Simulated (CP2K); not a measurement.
# PM3 run of C3H6B (SMILES [BH]CC=C)

What is the energy change on altering one bond length of C3H6B at PM3? 

The calculation is run with CP2K 2026.2.

3 further runs of the same task are left out: 3 set aside as unsound or not needed.

## 1. The system as given

The species is C3H6B (10 atoms), meant as a doublet with charge 0. SMILES: `[BH]CC=C`. Geometry: relaxed at GFN2-xTB.

Bond lengths: B1–C2 1.558 Å, C2–C3 1.499 Å, C3–C4 1.320 Å, B1–H5 1.165 Å, C2–H6 1.099 Å, C2–H7 1.097 Å, C3–H8 1.082 Å, C4–H9 1.077 Å, C4–H10 1.079 Å. Some angles: B1–C2–C3 117.1°, C2–C3–C4 124.6°, B1–C2–H6 105.5°, B1–C2–H7 110.5°, C3–C2–H6 108.1°, C3–C2–H7 108.9°, C2–B1–H5 125.1°, C2–C3–H8 115.4°, C4–C3–H8 120.0°, C3–C4–H9 122.1°.

## 2. A single-point energy at PM3

gas.inp

```
&GLOBAL
 PROJECT_NAME gas
 RUN_TYPE ENERGY
 PRINT_LEVEL MEDIUM
&END GLOBAL

&FORCE_EVAL
 METHOD QS
 &DFT
  CHARGE 0
  MULTIPLICITY 2
  SPIN_POLARIZED T
  &QS
   METHOD PM3
   EPS_DEFAULT 1.0E-10
   &SE
    &COULOMB
     CUTOFF [angstrom] 50
     RC_RANGE [angstrom] 0
    &END COULOMB
    &EXCHANGE
     CUTOFF [angstrom] 50
     RC_RANGE [angstrom] 0
    &END EXCHANGE
   &END SE
  &END QS
  ! no periodic images
  &POISSON
   PERIODIC NONE
   POISSON_SOLVER ANALYTIC
  &END POISSON
  ! self-consistent field
  &SCF
   SCF_GUESS ATOMIC
   EPS_SCF 1.0E-07
   MAX_SCF 150
   &DIAGONALIZATION
    ALGORITHM STANDARD
   &END DIAGONALIZATION
   &MIXING
    METHOD DIRECT_P_MIXING
    ALPHA 0.4
   &END MIXING
  &END SCF
  &PRINT
   &MOMENTS
    PERIODIC F
    REFERENCE COM
    MAX_MOMENT 1
   &END MOMENTS
   &MO ON
    ENERGIES T
    OCCUPATION_NUMBERS T
    NDIGITS 6
    &EACH
     QS_SCF 0
    &END EACH
    ADD_LAST NUMERIC
   &END MO
   &HIRSHFELD OFF
   &END HIRSHFELD
  &END PRINT
 &END DFT
 &SUBSYS
  &CELL
   ABC [angstrom] 14.5 12.8 13.3
   PERIODIC NONE
  &END CELL
  &COORD
   B      5.639960     6.235200     5.858790
   C      6.961220     6.860820     6.396160
   C      7.749810     6.049120     7.378710
   C      8.972660     5.599840     7.168470
   H      4.993930     6.673800     4.994190
   H      6.664890     7.798170     6.887220
   H      7.616630     7.146000     5.564090
   H      7.240550     5.819510     8.305810
   H      9.495880     5.001830     7.895420
   H      9.506070     5.810710     6.254240
  &END COORD
 &END SUBSYS
&END FORCE_EVAL
```

Launch:

```sh
$ OMP_NUM_THREADS=1 cp2k.psmp -i gas.inp -o gas.out
```

Standard output:

```text
CP2K| version string:                                       CP2K version 2026.2
 CP2K| Input file name                                                   gas.inp

 GLOBAL| Basis set file name                                           BASIS_SET
 GLOBAL| Potential file name                                           POTENTIAL
 GLOBAL| Coordinate file name                                      __STD_INPUT__
 GLOBAL| Method name                                                        CP2K
 GLOBAL| Project name                                                        gas
 GLOBAL| Run type                                                         ENERGY
 GLOBAL| FFT library                                                       FFTW3
 GLOBAL| Diagonalization library                                       ScaLAPACK
 GLOBAL| Global print level                                               MEDIUM
 GLOBAL| Total number of message passing processes                             1
 GLOBAL| Number of threads for this process                                    1
 GLOBAL| CPU model name                                                  UNKNOWN

 CELL| Volume [angstrom^3]:                                          2468.480000
 CELL| Vector a [angstrom]:      14.500     0.000     0.000   |a| =    14.500000
 CELL| Vector b [angstrom]:       0.000    12.800     0.000   |b| =    12.800000
 CELL| Vector c [angstrom]:       0.000     0.000    13.300   |c| =    13.300000
 CELL| Angle (b,c), alpha [degree]:                                    90.000000
 CELL| Angle (a,c), beta  [degree]:                                    90.000000
 CELL| Angle (a,b), gamma [degree]:                                    90.000000
 CELL| Numerically orthorhombic:                                             YES
 CELL| Periodicity                                                          NONE

 GENERATE|  Preliminary Number of Bonds generated:                             0
 GENERATE|  Achieved consistency in connectivity generation.

                                   2008 - 2015

 SEMIEMPIRICAL|                             Coulomb Integral cutoff/taper values
 SEMIEMPIRICAL| Cutoff [a.u.]                                             94.486
 SEMIEMPIRICAL| Taper  [a.u.]                                             94.486
 SEMIEMPIRICAL| Range  [a.u.]                                              0.000

 SEMIEMPIRICAL|                            Exchange Integral cutoff/taper values
 SEMIEMPIRICAL| Cutoff [a.u.]                                             94.486
 SEMIEMPIRICAL| Taper  [a.u.]                                             94.486
 SEMIEMPIRICAL| Range  [a.u.]                                              0.000

 ATOMIC KIND INFORMATION

  1. Atomic kind: B                                     Number of atoms:       1

     Orbital Basis Set                                              Boron_STO-6G

       Number of orbital shell sets:                                           2
       Number of orbital shells:                                               2
       Number of primitive Cartesian functions:                               12
       Number of Cartesian basis functions:                                    4
       Number of spherical basis functions:                                    4
       Norm type:                                                              2

     AE Potential information for                                          Boron
       Gaussian exponent of the core charge distribution:               2.974420
       Electronic configuration (s p d ...):                       2   1   0   0

  2. Atomic kind: C                                     Number of atoms:       3

     Orbital Basis Set                                             Carbon_STO-6G

       Number of orbital shell sets:                                           2
       Number of orbital shells:                                               2
       Number of primitive Cartesian functions:                               12
       Number of Cartesian basis functions:                                    4
       Number of spherical basis functions:                                    4
       Norm type:                                                              2

     AE Potential information for                                         Carbon
       Gaussian exponent of the core charge distribution:               3.373250
       Electronic configuration (s p d ...):                       2   2   0   0

  3. Atomic kind: H                                     Number of atoms:       6

     Orbital Basis Set                                           Hydrogen_STO-6G

       Number of orbital shell sets:                                           1
       Number of orbital shells:                                               1
       Number of primitive Cartesian functions:                                6
       Number of Cartesian basis functions:                                    1
       Number of spherical basis functions:                                    1
       Norm type:                                                              2

     AE Potential information for                                       Hydrogen
       Gaussian exponent of the core charge distribution:              12.500000
       Electronic configuration (s p d ...):                       1   0   0   0

 MOLECULE KIND INFORMATION

 All atoms are their own molecule, skipping detailed information

 TOTAL NUMBERS AND MAXIMUM NUMBERS

[... 67 lines left out ...]
  Step     Update method      Time    Convergence         Total energy    Change
[... 78 lines left out ...]
  *** SCF run converged in    76 steps ***

  Core-core repulsion energy [eV]:                           1155.16116780971220
  Core Hamiltonian energy [eV]:                              -741.22322603893906
  Two-electron integral energy [eV]:                        -1834.08040704518703
  Electronic energy [eV]:                                   -1658.26342956153258

  Total energy [eV]:                                         -503.10226175182032

  Atomic reference energy [eV]:                               505.91163031850675
  Heat of formation [kcal/mol]:                                64.78558334245561

 MO| ALPHA EIGENVALUES AND OCCUPATION NUMBERS
 MO|
 MO|  Index      Eigenvalue [a.u.]        Eigenvalue [eV]             Occupation
 MO|      1              -1.299885             -35.371677               1.000000
 MO|      2              -0.980694             -26.686029               1.000000
 MO|      3              -0.721067             -19.621230               1.000000
[... 7 lines of this table left out ...]
 MO|     11              -0.289553              -7.879132               1.000000
 MO| Sum:                                                              11.000000
 MO| E(Fermi):           -0.289553 a.u.         -7.879132 eV

 MO| BETA EIGENVALUES AND OCCUPATION NUMBERS
 MO|
 MO|  Index      Eigenvalue [a.u.]        Eigenvalue [eV]             Occupation
 MO|      1              -1.298261             -35.327470               1.000000
 MO|      2              -0.979198             -26.645334               1.000000
 MO|      3              -0.721001             -19.619425               1.000000
[... 6 lines of this table left out ...]
 MO|     10              -0.364790              -9.926440               1.000000
 MO| Sum:                                                              10.000000
 MO| E(Fermi):           -0.364790 a.u.         -9.926440 eV

 POPULATION ANALYSIS

 # Atom  Element  Kind  Atomic population (alpha,beta)   Net charge  Spin moment
      1     B        1           1.721260     0.862241     0.416498     0.859019
      2     C        2           2.180975     2.129786    -0.310761     0.051189
      3     C        2           2.051334     2.051887    -0.103221    -0.000554
[... 6 lines of this table left out ...]
     10     H        3           0.459069     0.460282     0.080649    -0.001212
 # Total charge and spin        11.000000    10.000000    -0.000000

 SE_DIPOLE| Dipole type                                             non-periodic
 SE_DIPOLE| Moment [a.u.]           0.07551084      -0.00774990      -0.07725855
 SE_DIPOLE| Moment [Debye]          0.19192939      -0.01969829      -0.19637162
 SE_DIPOLE| Derivative [a.u.]       0.00000000       0.00000000       0.00000000

 ENERGY| Total FORCE_EVAL ( QS ) energy [hartree]            -18.488668727908269

 MEMORY| Estimated peak process memory [MiB]                                 138

 -------------------------------------------------------------------------------
 ----                             MULTIGRID INFO                            ----
 -------------------------------------------------------------------------------
 total grid count     :           930              cutoff [a.u.]            1.00

 -------------------------------------------------------------------------------
 -                                                                             -
 -                                T I M I N G                                  -
 -                                                                             -
 -------------------------------------------------------------------------------
 SUBROUTINE                       CALLS  ASD         SELF TIME        TOTAL TIME
                                MAXIMUM       AVERAGE  MAXIMUM  AVERAGE  MAXIMUM
 CP2K                                 1  1.0    0.004    0.004    0.251    0.251
 qs_energies                          1  2.0    0.000    0.000    0.241    0.241
 scf_env_do_scf                       1  3.0    0.000    0.000    0.239    0.239
 scf_env_do_scf_inner_loop           76  4.0    0.010    0.010    0.239    0.239
 qs_scf_new_mos                      76  5.0    0.001    0.001    0.159    0.159
 calculate_dm_sparse                152  6.0    0.000    0.000    0.090    0.090
 cp_dbcsr_plus_fm_fm_t              152  7.0    0.002    0.002    0.089    0.089
 dbcsr_multiply_generic             152  8.0    0.005    0.005    0.070    0.070
 qs_ks_update_qs_env                 76  5.0    0.000    0.000    0.058    0.058
 rebuild_ks_matrix                   76  6.0    0.000    0.000    0.054    0.054
 build_se_fock_matrix                76  7.0    0.001    0.001    0.054    0.054
 build_fock_matrix_coulomb           76  8.0    0.010    0.010    0.041    0.041
 make_m2s                           304  9.0    0.002    0.002    0.026    0.026
 qs_diis_b_step                      75  6.0    0.003    0.003    0.025    0.025
 copy_dbcsr_to_fm                   152  6.0    0.001    0.001    0.025    0.025
 -------------------------------------------------------------------------------

 -------------------------------------------------------------------------------
```

Run time: 0.67 s. Hardware: 1 thread of Arm Neoverse N1, shared host; peak memory 0.13 GiB.

(Part 1 of 2 ends here.)
